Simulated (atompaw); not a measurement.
# Pseudopotential generation for phosphorus: PAW (atompaw), PBE

Aim: build the potential from the settings below, then test how well it stands in for the atom: scattering, ghost states and the plane-wave cutoff that it needs.

Method: atompaw 4.2.0.5, PBE, scalar-relativistic.

### Step 1. The atom and the settings

The settings as typed:

```
element                 : phosphorus (P, Z = 15)
type                    : PAW
frozen core             : [Ne]
valence charge          : 5
reference configuration : 3s2 3p3
partial waves           : 3s (bound): rc 1.90 bohr; 3s channel at -0.15 Ry: rc 1.90 bohr; 3p (bound): rc 1.90 bohr; 3p channel at 0.5 Ry: rc 1.90 bohr; 3d channel at 0.3 Ry: rc 1.90 bohr
local potential         : bessel scheme, radius 1.70 bohr
core correction         : smooth core density matched at 1.60 bohr
augmentation charge     : sinc compensation charge, radius 1.40 bohr; PAW radius 1.90 bohr; waves and projectors: custom rrkj vanderbiltortho
```

The outer shells as boxes (Hund's rule for the drawing; the calculation is spin-unpolarised):

```
[Ne] core
3s [↑↓]
3p [↑ ][↑ ][↑ ]
```

The nodes and maxima of the atom's own shells, from an earlier all-electron run, set the scale for the radii.

All-electron outer shells of the reference configuration (PBE, scalar-relativistic, ld1.x):

| shell | level (eV) | outermost node (bohr) | outermost maximum (bohr) |
| --- | --- | --- | --- |
| 2s | -173.99 | 0.14 | 0.42 |
| 2p | -124.49 | – | 0.36 |
| 3s | -13.97 | 0.65 | 1.58 |
| 3p | -5.51 | 0.64 | 1.83 |

### Step 2. Generation

Contents of P.input:

```
P 15
GGA-PBE scalarrelativistic loggrid 1500 logderivrange -3 5 201
3 3 0 0 0 0
3 1 3
0 0 0
c
c
v
c
v
2
1.90 1.40 1.70 1.60
y
-0.15
n
y
0.5
n
y
0.3
n
custom rrkj vanderbiltortho sinc
bessel
1.90
1.90
1.90
1.90
1.90
PWSCFOUT
UPFDX 0.0125d0 UPFXMIN -7.d0 UPFZMESH 15.d0
END
```

Started as:

```sh
$ atompaw < P.input > P.log
```

What the program wrote to the file P (summary file):

```text
 Completed calculations for P (AE)

 Exchange-correlation type: GGA, Perdew-Burke-Ernzerhof

 Radial integration grid is logarithmic 
 r0 =   5.3031253E-04 h =   7.9546880E-03   n =      1500 rmax =   8.0000000E+01

 Scalar relativistic calculation

 AEatom converged in  32 iterations
   nz     =  15.00
   delta  =       8.970348567620E-17

 All Electron Orbital energies:         
  n  l      occupancy      energy
  1  0      2.0000000E+00 -1.5318380E+02
  2  0      2.0000000E+00 -1.2788127E+01
  3  0      2.0000000E+00 -1.0267284E+00
  2  1      6.0000000E+00 -9.1500967E+00
  3  1      3.0000000E+00 -4.0474358E-01

 Total energy
   Total                    :     -683.80432759913162

 ---
 Completed calculations for P (SC)

 Exchange-correlation type: GGA, Perdew-Burke-Ernzerhof

 Radial integration grid is logarithmic 
 r0 =   5.3031253E-04 h =   7.9546880E-03   n =      1500 rmax =   8.0000000E+01

 Scalar relativistic calculation

 SCatom converged in   1 iterations
   nz     =  15.00
   delta  =       4.189078590474E-17

 Valence Electron Orbital energies:         
  n  l      occupancy      energy
   3  0      2.0000000E+00 -1.0267284E+00
   3  1      3.0000000E+00 -4.0474358E-01

 Total energy
   Total                    :     -683.80432760087933
   Valence                  :      -55.14064072563057

 PAW parameters: 
       lmax =            2
         rc =    1.9022761960382668     
        irc =         1030
   rc_shape =    1.4058957262889691     
    rc_vloc =    1.7017424446380727     
    rc_core =    1.6095458087946815     
   Vloc: truncated form - Vps(r)=A.sin(qr)/r for r<rc
   Projector type: RRKJ pseudization + Vanderbilt ortho.
   Sinc^2 compensation charge shape zeroed at   1.4059E+00

 Number of basis functions     5
 No.   n  nodes  l      Energy         Cp coeff         Occ
  1    3    2    0   -0.1026728E+01  0.1043125E+03  0.2000000E+01
  2  999    3    0   -0.1500000E+00  0.1983534E+02  0.0000000E+00
  3    3    1    1   -0.4047436E+00  0.2185458E+03  0.3000000E+01
  4  999    2    1    0.5000000E+00  0.4081787E+02  0.0000000E+00
  5  999    0    2    0.3000000E+00 -0.2739330E+01  0.0000000E+00

 Eigenvalues of overlap operator (in the basis of projectors):
    1        1.60526194E-01
    2        4.81250305E-01
    3        6.04331157E+00
    4        1.66045587E+02
    5        3.58419108E+02

 Orbital leakage outside PAW augmentation regions
   orb  is_core?  %out_of_sphere
   1 0    T          -0.00
   2 0    T           0.01
   3 0    F          43.87
   2 1    T           0.03
   3 1    F          62.90

 Summary of PAW energies
   Total valence energy     :    -55.14065776280217
   Smooth energy            :     21.10506442798883
   One center               :    -76.24572219079100
   Smooth kinetic           :      5.10608615196497
   Vloc energy              :      3.39023119552747
   Smooth exch-corr         :     -3.80263185373899
   One-center xc            :    -42.18203501937334

  Detected negative values for pseudo core + nhat
    which may cause trouble 
  Please try reducing rc_core and or adjusting compensation charge shape
```

Wall time 2 s (1 thread, shared host).

All-electron and pseudo partial waves u(r) = r·R(r), from the program's wave files:

```
r (bohr)    3p AE   3p PS
   0.073  -0.0844  0.0040
   0.146  -0.2022  0.0159
   0.219  -0.2760  0.0352
   0.292  -0.2967  0.0615
   0.365  -0.2738  0.0939
   0.438  -0.2205  0.1315
   0.512  -0.1473  0.1738
   0.585  -0.0651  0.2185
   0.658   0.0207  0.2650
   0.731   0.1057  0.3121
   0.804   0.1871  0.3587
   0.877   0.2631  0.4039
   0.950   0.3325  0.4468
   1.023   0.3950  0.4867
   1.096   0.4506  0.5231
   1.169   0.4995  0.5556
   1.242   0.5418  0.5841
   1.315   0.5776  0.6084
   1.388   0.6072  0.6288
   1.462   0.6315  0.6456
   1.535   0.6500  0.6586
   1.608   0.6637  0.6684
   1.681   0.6731  0.6751
   1.754   0.6785  0.6792
   1.827   0.6804  0.6805
   1.900   0.6793  0.6793
```

### Step 3. Logarithmic derivatives

Taken from the files of the generation run. The phase is arctan(r·u′/u) with u = r·R, unwrapped, with energies in Ry. A pole is an energy at which the radial function vanishes at the test radius. The pseudo phase is shifted by a multiple of π to meet the all-electron one at the reference energy. Levels narrower than the energy grid can be missing from the poles. The last column is the largest difference on the grid between −1 and +1 Ry.

```tsv
channel	radius (bohr)	reference (Ry)	poles AE	poles PS	energies with phases within 0.05 rad (Ry)	largest difference near zero (rad)
s	1.90	-1.03	1.68	1.68	the whole range	0.000
p	1.90	-0.40	2.76	2.75	the whole range	0.000
d	1.90	0.30	3.62	3.87	below 4.9	0.004
```

Phases (rad) along the scan:

```
E (Ry)    d AE    d PS    s AE    s PS
 -3.00   1.275   1.276   1.066   1.066
 -2.52   1.251   1.252   0.938   0.937
 -2.04   1.220   1.221   0.699   0.699
 -1.56   1.179   1.180   0.208   0.208
 -1.08   1.121   1.122  -0.525  -0.525
 -0.60   1.034   1.034  -1.021  -1.021
 -0.12   0.888   0.888  -1.263  -1.263
  0.36   0.610   0.610  -1.395  -1.395
  0.84   0.047   0.050  -1.478  -1.478
  1.32  -0.674  -0.661  -1.536  -1.536
  1.80  -1.104  -1.088  -1.581  -1.581
  2.28  -1.318  -1.300  -1.619  -1.619
  2.76  -1.440  -1.421  -1.652  -1.654
  3.24  -1.521  -1.499  -1.684  -1.688
  3.72  -1.583  -1.555  -1.717  -1.723
  4.20  -1.634  -1.600  -1.752  -1.763
  4.68  -1.683  -1.639  -1.793  -1.813
```

### Step 4. Cutoff and ghost test in a Bessel basis

This step uses the generator's waves and projectors in a separate script. Basis: spherical Bessel functions vanishing at 20 bohr, q² up to the cutoff; potential fixed at the reference.

All-electron valence levels (Ry): 3s -1.0267, 3p -0.4047. The lowest levels of each channel (Ry) by cutoff; the last column sums, over occupied levels, occupation times the distance from the level at 400 Ry. A positive value is a state of the box, at any cutoff.

```
cutoff (Ry)     s #1     p #1    d #1    f #1  Σ f·Δε (mRy)
          8  -1.0265  -0.3888  0.0639  0.1141          48.4
         10  -1.0266  -0.3974  0.0638  0.1141          22.7
         15  -1.0266  -0.4039  0.0636  0.1141           3.0
         18  -1.0267  -0.4044  0.0635  0.1141           1.2
         21  -1.0267  -0.4047  0.0635  0.1141           0.4
         25  -1.0267  -0.4047  0.0635  0.1141           0.2
         30  -1.0267  -0.4047  0.0635  0.1141           0.1
        400  -1.0268  -0.4048  0.0635  0.1141           0.0
```

The sum stays within 10 mRy from 15 Ry and within 1 mRy from 21 Ry. The sum leaves out empty levels, which can need more. Ghost test: no level below the all-electron spectrum of its channel (s, p, d, f tested).

### Step 5. Summary of results

| quantity | value |
| --- | --- |
| cutoffs for 10 and 1 mRy, occupied levels | 15 Ry and 21 Ry |
| bound ghosts | none found |
| largest phase difference near zero energy, channels read | 0.004 rad |
| lowest eigenvalue of the overlap (Bessel basis) | 0.453 (s) |
| share of valence orbitals outside the PAW sphere | 3s 44 %, 3p 63 % |
| UPF file | not written |

What this shows: The potential is soft: the looser tolerance needs 15 Ry. The slowest level is 3p: taken alone it needs 15 Ry to come within 1 mRy, against 6 Ry or less for 3s. No bound ghost shows. Near zero energy the phases of the channels with partial waves agree within 0.004 rad. The pseudo core plus compensation charge is negative at some radii, so no UPF file was written.
